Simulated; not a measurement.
# BeAs2C: how the settings move a single-point run

How sensitive is a single-point run of BeAs2C to its settings? A reference run comes first, then three runs with altered input. The cell is built on a prototype (ordering on zincblende) and needn't be the phase found in nature.

Program: an electronic-structure code. Level of theory: reference: DFT, HSE06, plane waves, PAW. These are calculated values, not measurements.

## 1. The structure to begin with

The structure is tetragonal, space group P-4m2 (No. 115). The conventional cell has a = 3.425 Å, b = 3.425 Å, c = 4.897 Å, α = 90.00°, β = 90.00°, γ = 90.00°. Be (site symmetry -4m2) is surrounded by 4 As at 2.14 Å. Around As (site symmetry 2mm) lie 2 C at 2.08 Å and 2 Be at 2.14 Å. C (site symmetry -4m2) is surrounded by 4 As at 2.08 Å.

As a file:

```
Be As C
1.0
     3.42471    0.00000    0.00000
     0.00000    3.42471    0.00000
     0.00000    0.00000    4.89686
Be As C
1 2 1
Direct
  0.00000 0.00000 0.00000
  0.00000 0.50000 0.26057
  0.50000 0.00000 0.73943
  0.50000 0.50000 0.50000
```

## 2. The reference run

Input file input.yaml:

```yaml
crystal:
  lattice:
    - [3.4247097982, 0.0, 0.0]
    - [0.0, 3.4247097982, 0.0]
    - [0.0, 0.0, 4.8968630612]
  atoms:
    - { symbol: Be, position: [0.0, 0.0, 0.0] }
    - { symbol: As, position: [0.0, 0.5, 0.2605674643] }
    - { symbol: C, position: [0.5, 0.5, 0.5] }
    - { symbol: As, position: [0.5, 0.0, 0.7394325357] }
kpoints:
  mp_grid: { grid: [4, 4, 2] }
hamiltonian:
  xc: hse06
scf:
  occupations: { method: fermi_dirac, width: 0.02 }
  n_extra_bands: 5
output:
  forces: true
  stress: true
  eigenvalues: true
```

The run is started by

```bash
dft run input.yaml --threads 4 --pin off --max-ram 3686MiB --backend cpu --events-out ev --progress --plain --runs-dir out
```

The program printed (excerpt; [...] marks lines left out):

```text
Warning: output.stress: scf.convergence.dr2_threshold = 1e-7 eV (the SCF's general default) is looser than the 4e-10 eV advised for a printed stress (1e-10 eV for each atom of the cell: 4). What an SCF threshold leaves in a stress goes as its square root, and in the free energy as the [...]
Warning: output.stress: scf.exx.energy_threshold = 1e-6 eV is looser than the 4e-8 eV advised for a stress under a hybrid functional (1e-8 eV for each atom of the cell: 4). Every SCF of the exchange loop can meet its threshold on dr2 while the loop round them stops early: no threshold on [...]
Warning: RAYON_NUM_THREADS=4 ignored (pool sized by the plan → 4); use --threads N
scf.n_extra_bands = 5 over 18 filled bands (N_el = 36.0): the run solves 23 bands
[...]
Pseudopotentials: kind: paw
Pseudopotential: Be, paw, valence charge 2, recommended cutoff 420 eV (normal), Be.paw
Pseudopotential: As, paw, valence charge 15, recommended cutoff 420 eV (normal), As.paw
Pseudopotential: C, paw, valence charge 4, recommended cutoff 420 eV (normal), C.paw
Functional definition: HSE06
[...]
Crystal: 4 atoms, lattice volume = 57.434 Å³
Basis set: ecut = 420 eV, 1101 PW (Γ), exchange–correlation on 48×48×72 points (8 copies of the dense FFT grid, shifted against one another)
Bands: 23, of which v1, the nominal top of the filled ones, is band 18 counted from 1 (17 counted from 0)
Symmetry: 8 space group operations
Space group: P-4m2 (ITA 115), of the structure as read, at distance tolerance 3.9e-5 Å
k-points: 12 of 32
[...]
SCF iter   1: F=—  HF=-10054.041576 eV  |F-HF|=—  |Δ(HF+E_count)|=         —  Δρ=5.76e-3  dr2=5.93e-2  ethr=1.77e-3  ⟨swp⟩=6.4  Hψ=1110  notcnv=0
[...]
Frozen-core exchange: fock
[...]
SCF 2 stopped early in 9 iterations: F = -10056.435756 eV  dr2 = 5.77e-6
[...]
hybrid outer 1: dexx = +1.693e-2 eV, tail = 1.58e-4 eV
[...]
Frozen-core exchange: fock
[...]
SCF iter  10: F=-10056.436316 eV  HF=-10056.436316 eV  |F-HF|=4.00e-11  |Δ(HF+E_count)|=   2.62e-9  Δρ=4.30e-7  dr2=8.31e-11  ethr=1.00e-12  ⟨swp⟩=4.2  Hψ=654  notcnv=0
[...]
hybrid outer 2: dexx = +8.084e-7 eV, tail = 2.97e-8 eV, Δε = 2.95e-3 eV (about 9.34e-5 eV left of the loop's levels), ΔF = 3.07e-3 eV/Å (tail 7.06e-4)
hybrid SCF converged: 2 outer / 19 inner (+10 warm-up), last move |dexx| = 8.08e-7 eV, tail = 2.97e-8 eV
Stability not checked: this state was not tested for a lower state beside it, because the functional holds exact exchange (a hybrid, or Hartree-Fock), whose exchange loop this test does not read (fock_operator; see scf.lower_state_search)
Free energy (F): -10056.436317 eV
Frozen-core exchange: fock
[...]
E sigma→0 (E₀):  -10056.435438 eV
Entropy (-TS):   -0.001756 eV (-0.439 meV/atom)
Fermi energy:    10.216782 eV
[...]
--- Forces (eV/Å), atoms counted from 1 ---
  atom   1  Be    -0.00000000     0.00000000     0.00000000
  atom   2  As    -0.00000000     0.00000000     0.32880574
  atom   3  C      0.00000000     0.00000000    -0.00000000
  atom   4  As    -0.00000000     0.00000000    -0.32880574
[...]
--- Stress (GPa, compression-positive) ---
       -0.122987       0.000000       0.000000
        0.000000      -0.122987       0.000000
        0.000000       0.000000      -1.440019
  P = ⅓ Tr σ = -0.5620 GPa (-5.620 kbar)
--- Band table (eV; the first three rows and the last of 12) ---
  k-point 0: bands = ["-29.6475", "-29.6475", "-29.6470", "-29.6457", "-29.5188", "-29.5142", "-29.4911", "-29.4911", "-29.4659", "-29.4644", "-7.5189", "-2.3232", "0.2985", "4.8835", "4.8835", "9.0953", "9.8488", "10.3511", "10.3511", "11.8898", "13.8988", "13.8988", "14.3389"]
[...]
```

Run time: 15 s. Hardware: 4 threads of Arm Neoverse N1, shared host; peak memory 0.78 GiB.

## 3. Variant: exchange pbe, correlation pbe, coeff 0.05, omega 0.2078

Changes to input.yaml since step 2:

```diff
@@ -13,3 +13,6 @@
 hamiltonian:
-  xc: hse06
+  xc:
+    exchange: pbe
+    correlation: pbe
+    exx: { coeff: 0.05, omega: 0.2078 }
 scf:
```

The run is started by

```bash
dft run input.yaml --threads 4 --pin off --max-ram 3686MiB --backend cpu --events-out ev --progress --plain --runs-dir out
```

The program printed (excerpt; [...] marks lines left out):

```text
Warning: output.stress: scf.convergence.dr2_threshold = 1e-7 eV (the SCF's general default) is looser than the 4e-10 eV advised for a printed stress (1e-10 eV for each atom of the cell: 4). What an SCF threshold leaves in a stress goes as its square root, and in the free energy as the [...]
Warning: output.stress: scf.exx.energy_threshold = 1e-6 eV is looser than the 4e-8 eV advised for a stress under a hybrid functional (1e-8 eV for each atom of the cell: 4). Every SCF of the exchange loop can meet its threshold on dr2 while the loop round them stops early: no threshold on [...]
Warning: RAYON_NUM_THREADS=4 ignored (pool sized by the plan → 4); use --threads N
scf.n_extra_bands = 5 over 18 filled bands (N_el = 36.0): the run solves 23 bands
[...]
Pseudopotentials: kind: paw
Pseudopotential: Be, paw, valence charge 2, recommended cutoff 420 eV (normal), Be.paw
Pseudopotential: As, paw, valence charge 15, recommended cutoff 420 eV (normal), As.paw
Pseudopotential: C, paw, valence charge 4, recommended cutoff 420 eV (normal), C.paw
Functional definition: unnamed
[...]
Crystal: 4 atoms, lattice volume = 57.434 Å³
[...]
hybrid outer 2: dexx = +5.659e-10 eV, tail = 1.17e-9 eV, Δε = 1.53e-4 eV (about 1.95e-5 eV left of the loop's levels), ΔF = 9.60e-4 eV/Å (tail 2.05e-4)
hybrid SCF converged: 2 outer / 10 inner (+10 warm-up), last move |dexx| = 5.66e-10 eV, tail = 1.17e-9 eV
Stability not checked: this state was not tested for a lower state beside it, because the functional holds exact exchange (a hybrid, or Hartree-Fock), whose exchange loop this test does not read (fock_operator; see scf.lower_state_search)
Free energy (F): -10054.493858 eV
Frozen-core exchange: fock
[...]
E sigma→0 (E₀):  -10054.492449 eV
Entropy (-TS):   -0.002817 eV (-0.704 meV/atom)
Fermi energy:    10.276534 eV
[...]
--- Forces (eV/Å), atoms counted from 1 ---
  atom   1  Be    -0.00000000     0.00000000     0.00000000
  atom   2  As    -0.00000000     0.00000000     0.20059514
  atom   3  C      0.00000000     0.00000000    -0.00000000
  atom   4  As    -0.00000000    -0.00000000    -0.20059514
[...]
--- Stress (GPa, compression-positive) ---
        2.988080       0.000000       0.000000
        0.000000       2.988080       0.000000
        0.000000       0.000000       2.012586
  P = ⅓ Tr σ = 2.6629 GPa (26.629 kbar)
--- Band table (eV; the first three rows and the last of 12) ---
[... band rows left out ...]
[...]
```

Wall time 12 s (4 threads of Arm Neoverse N1, shared host); peak memory 0.76 GiB.

Total energies don't compare across a change of functional; the pressure goes from -0.6 to 2.7 GPa and the largest force goes from 0.33 to 0.20 eV/Å. At this fixed cell a higher pressure means that this functional prefers a larger volume than the reference.

## 4. Changing settings: xc r2scan50

Changes to input.yaml since step 2:

```diff
@@ -13,3 +13,3 @@
 hamiltonian:
-  xc: hse06
+  xc: r2scan50
 scf:
```

The run is started by

```bash
dft run input.yaml --threads 4 --pin off --max-ram 3686MiB --backend cpu --events-out ev --progress --plain --runs-dir out
```

The program printed (excerpt; [...] marks lines left out):

```text
Warning: output.stress: scf.convergence.dr2_threshold = 1e-7 eV (the SCF's general default) is looser than the 4e-10 eV advised for a printed stress (1e-10 eV for each atom of the cell: 4). What an SCF threshold leaves in a stress goes as its square root, and in the free energy as the [...]
Warning: output.stress: scf.exx.energy_threshold = 1e-6 eV is looser than the 4e-8 eV advised for a stress under a hybrid functional (1e-8 eV for each atom of the cell: 4). Every SCF of the exchange loop can meet its threshold on dr2 while the loop round them stops early: no threshold on [...]
Warning: RAYON_NUM_THREADS=4 ignored (pool sized by the plan → 4); use --threads N
scf.n_extra_bands = 5 over 18 filled bands (N_el = 36.0): the run solves 23 bands
[...]
Pseudopotentials: kind: paw
Pseudopotential: Be, paw, valence charge 2, recommended cutoff 500 eV (meta_gga), Be.paw
Pseudopotential: As, paw, valence charge 15, recommended cutoff 500 eV (meta_gga), As.paw
Pseudopotential: C, paw, valence charge 4, recommended cutoff 500 eV (meta_gga), C.paw
Functional definition: r2SCAN50
[...]
Crystal: 4 atoms, lattice volume = 57.434 Å³
[...]
hybrid outer 5: dexx = +3.945e-9 eV, tail = 3.83e-10 eV, Δε = 9.02e-5 eV (about 1.72e-5 eV left of the loop's levels), ΔF = 1.38e-4 eV/Å (tail 5.33e-5)
hybrid SCF converged: 5 outer / 38 inner (+9 warm-up), last move |dexx| = 3.95e-9 eV, tail = 3.83e-10 eV
Stability not checked: this state was not tested for a lower state beside it, because the functional holds exact exchange (a hybrid, or Hartree-Fock), whose exchange loop this test does not read (fock_operator; see scf.lower_state_search)
Free energy (F): -10068.687551 eV
Frozen-core exchange: fock
[...]
E sigma→0 (E₀):  -10068.686684 eV
Entropy (-TS):   -0.001734 eV (-0.433 meV/atom)
Fermi energy:    9.776795 eV
[...]
--- Forces (eV/Å), atoms counted from 1 ---
  atom   1  Be    -0.00000000    -0.00000000     0.00000000
  atom   2  As    -0.00000000     0.00000000     0.50488456
  atom   3  C      0.00000000    -0.00000000    -0.00000000
  atom   4  As    -0.00000000     0.00000000    -0.50488456
[...]
--- Stress (GPa, compression-positive) ---
       -4.165849       0.000000       0.000000
        0.000000      -4.165849       0.000000
        0.000000       0.000000      -5.069245
  P = ⅓ Tr σ = -4.4670 GPa (-44.670 kbar)
--- Band table (eV; the first three rows and the last of 12) ---
[... band rows left out ...]
[...]
```

Wall time 33 s (4 threads of Arm Neoverse N1, shared host); peak memory 1 GiB.

Total energies don't compare across a change of functional; the pressure goes from -0.6 to -4.5 GPa and the largest force goes from 0.33 to 0.50 eV/Å. At this fixed cell a lower pressure means that this functional prefers a smaller volume than the reference. Cost: 47 SCF cycles against 29, 33 s against 15 s.

## 5. Changing settings: mixing.ndim 2

Changes to input.yaml since step 2:

```diff
@@ -17,2 +17,4 @@
   n_extra_bands: 5
+  mixing: { ndim: 2 }
+  max_iter: 96
 output:
```

The run is started by

```bash
dft run input.yaml --threads 4 --pin off --max-ram 3686MiB --backend cpu --events-out ev --progress --plain --runs-dir out
```

The program printed (excerpt; [...] marks lines left out):

```text
Warning: output.stress: scf.convergence.dr2_threshold = 1e-7 eV (the SCF's general default) is looser than the 4e-10 eV advised for a printed stress (1e-10 eV for each atom of the cell: 4). What an SCF threshold leaves in a stress goes as its square root, and in the free energy as the [...]
Warning: output.stress: scf.exx.energy_threshold = 1e-6 eV is looser than the 4e-8 eV advised for a stress under a hybrid functional (1e-8 eV for each atom of the cell: 4). Every SCF of the exchange loop can meet its threshold on dr2 while the loop round them stops early: no threshold on [...]
Warning: RAYON_NUM_THREADS=4 ignored (pool sized by the plan → 4); use --threads N
scf.n_extra_bands = 5 over 18 filled bands (N_el = 36.0): the run solves 23 bands
[...]
Pseudopotentials: kind: paw
Pseudopotential: Be, paw, valence charge 2, recommended cutoff 420 eV (normal), Be.paw
Pseudopotential: As, paw, valence charge 15, recommended cutoff 420 eV (normal), As.paw
Pseudopotential: C, paw, valence charge 4, recommended cutoff 420 eV (normal), C.paw
Functional definition: HSE06
[...]
Crystal: 4 atoms, lattice volume = 57.434 Å³
[...]
hybrid outer 2: dexx = +1.062e-6 eV, tail = 3.48e-8 eV, Δε = 3.03e-3 eV (about 9.72e-5 eV left of the loop's levels), ΔF = 3.31e-3 eV/Å (tail 7.58e-4)
hybrid SCF converged: 2 outer / 26 inner (+19 warm-up), last move |dexx| = 1.06e-6 eV, tail = 3.48e-8 eV
Stability not checked: this state was not tested for a lower state beside it, because the functional holds exact exchange (a hybrid, or Hartree-Fock), whose exchange loop this test does not read (fock_operator; see scf.lower_state_search)
Free energy (F): -10056.436317 eV
Frozen-core exchange: fock
[...]
E sigma→0 (E₀):  -10056.435438 eV
Entropy (-TS):   -0.001756 eV (-0.439 meV/atom)
Fermi energy:    10.216790 eV
[...]
--- Forces (eV/Å), atoms counted from 1 ---
  atom   1  Be    -0.00000000    -0.00000000     0.00000000
  atom   2  As    -0.00000000     0.00000000     0.32868637
  atom   3  C      0.00000000     0.00000000    -0.00000000
  atom   4  As    -0.00000000     0.00000000    -0.32868637
[...]
--- Stress (GPa, compression-positive) ---
       -0.123045       0.000000       0.000000
        0.000000      -0.123045       0.000000
        0.000000       0.000000      -1.440054
  P = ⅓ Tr σ = -0.5620 GPa (-5.620 kbar)
--- Band table (eV; the first three rows and the last of 12) ---
[... band rows left out ...]
[...]
```

Run time: 16 s. Hardware: 4 threads of Arm Neoverse N1, shared host; peak memory 0.77 GiB.

With the changed mixing the energy agrees within 0.5 meV/atom. Cost: 45 SCF cycles against 29.

## 6. Side by side

```tsv
run	ending	energy change	pressure (GPa)	gap (eV)	force (eV/Å)	cycles	time
reference	converged	0	-0.6	0.00	0.33	29	15 s
1: exchange pbe, correlation pbe, coeff 0.05, omega 0.2078	converged	not comparable	2.7	0.00	0.20	20	12 s
2: xc r2scan50	converged	not comparable	-4.5	0.00	0.50	47	33 s
3: mixing.ndim 2	converged	0.0 meV/atom	-0.6	0.00	0.33	45	16 s
```

Residual by cycle in the longest SCF loop of each run; runs are numbered as in the table. The quantity is the density residual dr2, in eV.

```tsv
cycle	reference	run 1	run 2	run 3
1	0.0593	0.0588	5.8e-5	0.0593
3	0.00194	0.00183	3.3e-5	0.00194
4	2.3e-4	1.6e-4	3.3e-5	2.3e-4
6	2.1e-6	2.3e-6	7.0e-7	2.9e-5
8	2.1e-8	2.0e-8	6.8e-7	5.5e-6
9	1.8e-9	2.0e-9	1.2e-7	2.7e-6
11	-	-	1.8e-8	5.3e-7
12	-	-	7.4e-9	2.4e-7
14	-	-	5.4e-10	5.0e-8
16	-	-	-	9.2e-9
17	-	-	-	3.6e-9
19	-	-	-	6.6e-10
```

**Reading.** «mixing.ndim 2» leaves the energy as it was. Of the variants the dearest is «xc r2scan50» (33 s), the cheapest «exchange pbe, correlation pbe, coeff 0.05, omega 0.2078» (12 s), on a shared host.
